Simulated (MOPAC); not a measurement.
# AM1(5 orbitals) (active occupied 2, ci CI, electric field (0, 1, 1.5) V/angstrom, root 1) run of CH7B2P (SMILES BB(C)P)

Aim: the electrostatic solvation energy at fixed shape (COSMO, acetonitrile) of CH7B2P at AM1(5 orbitals) (active occupied 2, ci CI, electric field (0, 1, 1.5) V/angstrom, root 1), from 2 runs. 

The results are computed with MOPAC 23.2.5.

5 further runs of the same task are left out: 2 that didn't finish, 3 set aside as unsound or not needed.

### Step 1. The molecule

CH7B2P: 11 atoms, total charge 0, spin state singlet. SMILES: `BB(C)P`. The coordinates come from a GFN2-xTB relaxation. This is one conformer, not always the lowest.

Bond lengths: B1–B2 1.617 Å, B2–C3 1.583 Å, B2–P4 1.919 Å, B1–H5 1.174 Å, B1–H6 1.175 Å, C3–H7 1.088 Å, C3–H8 1.092 Å, C3–H9 1.090 Å, P4–H10 1.386 Å, P4–H11 1.389 Å. Some angles: B1–B2–C3 129.6°, B1–B2–P4 115.6°, C3–B2–P4 114.7°, B2–B1–H5 122.9°, B2–B1–H6 122.3°, B2–C3–H7 113.4°, B2–C3–H8 107.6°, B2–C3–H9 114.4°, B2–P4–H10 97.1°, B2–P4–H11 99.5°.

### Step 2. The energy at AM1(5 orbitals) (active occupied 2, ci CI, electric field (0, 1, 1.5) V/angstrom, root 1)

The input, mol.sdf:

```

     RDKit          3D

 11 10  0  0  0  0  0  0  0  0999 V2000
   -0.7607    1.5299   -0.1099 B   0  0  0  0  0  0  0  0  0  0  0  0
    0.0325    0.1309    0.0585 B   0  0  0  0  0  0  0  0  0  0  0  0
   -0.0679   -0.9538    1.2068 C   0  0  0  0  0  0  0  0  0  0  0  0
    1.3786   -0.2224   -1.2633 P   0  0  0  0  0  0  0  0  0  0  0  0
   -0.3082    2.5622    0.2179 H   0  0  0  0  0  0  0  0  0  0  0  0
   -1.7877    1.6047   -0.6749 H   0  0  0  0  0  0  0  0  0  0  0  0
   -1.0599   -1.0251    1.6488 H   0  0  0  0  0  0  0  0  0  0  0  0
    0.6038   -0.6460    2.0105 H   0  0  0  0  0  0  0  0  0  0  0  0
    0.2445   -1.9546    0.9099 H   0  0  0  0  0  0  0  0  0  0  0  0
    0.9097   -1.4660   -1.6581 H   0  0  0  0  0  0  0  0  0  0  0  0
    0.8154    0.4402   -2.3463 H   0  0  0  0  0  0  0  0  0  0  0  0
  2  1  1  0
  3  2  1  0
  4  2  1  0
  5  1  1  0
  6  1  1  0
  7  3  1  0
  8  3  1  0
  9  3  1  0
 10  4  1  0
 11  4  1  0
M  END
$$$$
```

The input, calc.mop:

```
AM1 FIELD=(0,1.0,1.5) C.I.=(5,2) MECI MULLIK PULAY DAMP=0.5 ITRY=60 CHARGE=0 PRECISE PL 1SCF AUX(PRECISION=9) THREADS=1


B    0.000000  1    0.000000  1    0.000000  1     0   0   0
B    1.617011  1    0.000000  1    0.000000  1     1   0   0
C    1.582797  1  129.594423  1    0.000000  1     2   1   0
P    1.919365  1  115.566551  1  184.466090  1     2   1   3
H    1.173820  1  122.866745  1   96.980159  1     1   2   3
H    1.174542  1  122.283585  1  270.285630  1     1   2   3
H    1.088353  1  113.412358  1   31.739309  1     3   2   1
H    1.091721  1  107.568424  1  274.515049  1     3   2   1
H    1.089653  1  114.428869  1  156.479968  1     3   2   1
H    1.386461  1   97.123981  1  233.935441  1     4   2   1
H    1.388928  1   99.484647  1  329.162727  1     4   2   1
```

On the command line:

```sh
$ obabel mol.sdf -omopin -xk "AM1 FIELD=(0,1.0,1.5) C.I.=(5,2) MECI MULLIK PULAY DAMP=0.5 ITRY=60 CHARGE=0 PRECISE PL 1SCF AUX(PRECISION=9) THREADS=1" -O calc.mop
$ mopac calc.mop
```

calc.out:

```text
MOPAC v23.2.5
AM1 CALCULATION RESULTS
[...]
           Empirical Formula: C H7 B2 P  =    11 atoms
      MOLECULAR POINT GROUP   :   C1
[...]
     SCF FIELD WAS ACHIEVED
[...]
          FINAL HEAT OF FORMATION =         44.85996 KCAL/MOL =     187.69407 KJ/MOL
          COSMO AREA              =        124.01 SQUARE ANGSTROMS
          COSMO VOLUME            =        110.70 CUBIC ANGSTROMS
          IONIZATION POTENTIAL    =          7.906973 EV          STATE:   1 SINGLET A
          HOMO LUMO ENERGIES (EV) =         -7.907  0.877
          NO. OF FILLED LEVELS    =         11
          MOLECULAR WEIGHT        =         71.6601         POINT GROUP:  C1
[...]
                             CARTESIAN COORDINATES
   1    B        0.000000000     0.000000000     0.000000000
   2    B        1.617011000     0.000000000     0.000000000
   3    C        2.625805065     1.219664248     0.000000000
   4    P        2.445330604    -1.726172328    -0.134824809
   5    H       -0.637016896    -0.119816063    -0.978625045
   6    H       -0.627334820     0.004950144     0.992962955
   7    H        2.246912833     2.094256413     0.525396491
   8    H        2.772695333     1.525811694    -1.037570109
   9    H        3.613996430     0.987133629     0.395917918
  10    H        3.250136462    -1.618947876     0.989036639
  11    H        1.483009343    -2.492777614     0.509671207
           Empirical Formula: C H7 B2 P  =    11 atoms
[...]
              NET ATOMIC CHARGES AND DIPOLE CONTRIBUTIONS
  ATOM NO.   TYPE          CHARGE      No. of ELECS.   s-Pop       p-Pop
    1          B           0.161542        2.8385     1.30092     1.53753
    2          B          -0.038473        3.0385     1.36183     1.67664
    3          C          -0.320275        4.3203     1.23809     3.08219
    4          P           0.389240        4.6108     1.79790     2.81286
    5          H           0.045709        0.9543     0.95429
    6          H          -0.190689        1.1907     1.19069
    7          H          -0.040559        1.0406     1.04056
    8          H           0.157548        0.8425     0.84245
    9          H           0.051769        0.9482     0.94823
   10          H          -0.167287        1.1673     1.16729
   11          H          -0.048524        1.0485     1.04852
 DIPOLE           X         Y         Z       TOTAL
 POINT-CHG.     0.270    -2.260    -3.079     3.829
 HYBRID        -0.517     0.740     1.817     2.029
 SUM           -0.247    -1.521    -1.262     1.991
[...]
 * JOB ENDED NORMALLY *
[...]
```

It took 0.04 s on 1 thread of Arm Neoverse N1, shared host.

The roots found:

```
excited state  energy (eV)    label
            1        2.970  triplet
            2        3.238  triplet
            3        3.341  singlet
            4        4.138  singlet
            5        4.172  triplet
            6        4.276  singlet
            7        4.883  triplet
            8        5.135  singlet
            9        5.160  triplet
           10        5.594  singlet
           11        5.981  triplet
           12        6.105  singlet
           13        7.723  triplet
           14        8.043  singlet
           15        8.125  quintet
           16        8.136  singlet
           17        8.647  singlet
           18        8.667  triplet
           19        8.815  triplet
           20        8.918  triplet
```

### Step 3. A single-point energy at AM1(5 orbitals) (COSMO acetonitrile, active occupied 2, ci CI, electric field (0, 1, 1.5) V/angstrom, root 1)

mol.sdf is that of step 2.

calc.mop, as its differences from that of step 2:

```diff
@@ -1,2 +1,2 @@
-AM1 FIELD=(0,1.0,1.5) C.I.=(5,2) MECI MULLIK PULAY DAMP=0.5 ITRY=60 CHARGE=0 PRECISE PL 1SCF AUX(PRECISION=9) THREADS=1
+AM1 FIELD=(0,1.0,1.5) EPS=35.7 ITRY=60 PULAY MULLIK DAMP=0.5 C.I.=(5,2) PRECISE 1SCF MECI PL AUX(PRECISION=6) THREADS=1
```

On the command line:

```sh
$ obabel mol.sdf -omopin -xk "AM1 FIELD=(0,1.0,1.5) EPS=35.7 ITRY=60 PULAY MULLIK DAMP=0.5 C.I.=(5,2) PRECISE 1SCF MECI PL AUX(PRECISION=6) THREADS=1" -O calc.mop
$ mopac calc.mop
```

calc.out:

```text
MOPAC v23.2.5
AM1 CALCULATION RESULTS
[...]
           Empirical Formula: C H7 B2 P  =    11 atoms
      MOLECULAR POINT GROUP   :   C1
[...]
     SCF FIELD WAS ACHIEVED
[...]
          FINAL HEAT OF FORMATION =         40.92333 KCAL/MOL =     171.22321 KJ/MOL
          VAN DER WAALS AREA      =        124.01 SQUARE ANGSTROMS
          DIELECTRIC ENERGY       =         -0.21360 EV
          COSMO AREA              =        124.01 SQUARE ANGSTROMS
          COSMO VOLUME            =        110.70 CUBIC ANGSTROMS
          IONIZATION POTENTIAL    =          7.798353 EV          STATE:   1 SINGLET A
          HOMO LUMO ENERGIES (EV) =         -7.798  0.973
          NO. OF FILLED LEVELS    =         11
          MOLECULAR WEIGHT        =         71.6601         POINT GROUP:  C1
[...]
                             CARTESIAN COORDINATES
   1    B        0.000000000     0.000000000     0.000000000
   2    B        1.617011000     0.000000000     0.000000000
   3    C        2.625805065     1.219664248     0.000000000
   4    P        2.445330604    -1.726172328    -0.134824809
   5    H       -0.637016896    -0.119816063    -0.978625045
   6    H       -0.627334820     0.004950144     0.992962955
   7    H        2.246912833     2.094256413     0.525396491
   8    H        2.772695333     1.525811694    -1.037570109
   9    H        3.613996430     0.987133629     0.395917918
  10    H        3.250136462    -1.618947876     0.989036639
  11    H        1.483009343    -2.492777614     0.509671207
           Empirical Formula: C H7 B2 P  =    11 atoms
[...]
              NET ATOMIC CHARGES AND DIPOLE CONTRIBUTIONS
  ATOM NO.   TYPE          CHARGE      No. of ELECS.   s-Pop       p-Pop
    1          B           0.182401        2.8176     1.30293     1.51467
    2          B          -0.034972        3.0350     1.36317     1.67180
    3          C          -0.325869        4.3259     1.24057     3.08530
    4          P           0.392924        4.6071     1.79409     2.81298
    5          H           0.066977        0.9330     0.93302
    6          H          -0.239464        1.2395     1.23946
    7          H          -0.067175        1.0672     1.06718
    8          H           0.178203        0.8218     0.82180
    9          H           0.045338        0.9547     0.95466
   10          H          -0.192217        1.1922     1.19222
   11          H          -0.006146        1.0061     1.00615
 DIPOLE           X         Y         Z       TOTAL
 POINT-CHG.     0.141    -2.798    -3.611     4.570
 HYBRID        -0.573     0.754     1.874     2.100
 SUM           -0.432    -2.043    -1.737     2.717
[...]
 * JOB ENDED NORMALLY *
[...]
```

It took 0.06 s on 1 thread of Arm Neoverse N1, shared host.

The roots found:

```
excited state  energy (eV)    label
            1        2.809  triplet
            2        3.146  triplet
            3        3.162  singlet
            4        4.060  singlet
            5        3.969  singlet
            6        4.782  triplet
            7        5.055  singlet
            8        5.125  triplet
            9        5.552  singlet
           10        5.732  triplet
           11        5.868  singlet
           12        7.443  triplet
           13        7.775  singlet
           14        7.813  singlet
           15        7.785  quintet
           16        8.163  triplet
           17        8.365  singlet
           18        8.488  triplet
           19        8.566  triplet
           20        8.615  singlet
```

### Step 4. Outcome

At AM1(5 orbitals) (active occupied 2, ci CI, electric field (0, 1, 1.5) V/angstrom, root 1):

| quantity | value |
| --- | --- |
| gas phase: dipole moment | 1.99 D |
| gas phase: HOMO–LUMO gap | 8.78 eV |
| gas phase: heat of formation | 44.9 kcal/mol |
| gas phase: lowest excitation energy within this active space | 2.97 eV |
| COSMO, acetonitrile: dipole moment | 2.72 D |
| COSMO, acetonitrile: HOMO–LUMO gap | 8.77 eV |
| COSMO, acetonitrile: heat of formation | 40.9 kcal/mol |
| COSMO, acetonitrile: lowest excitation energy within this active space | 2.81 eV |
| energy change from gas to solvent at fixed shape | -0.171 eV |

The solvent model (COSMO, acetonitrile) lowers the energy by 0.17 eV (−3.9 kcal/mol) at the same shape. It holds the electrostatic part alone, without cavity or dispersion terms. Mulliken charges (gas phase) run from -0.50 on C3 to +0.36 on P4.
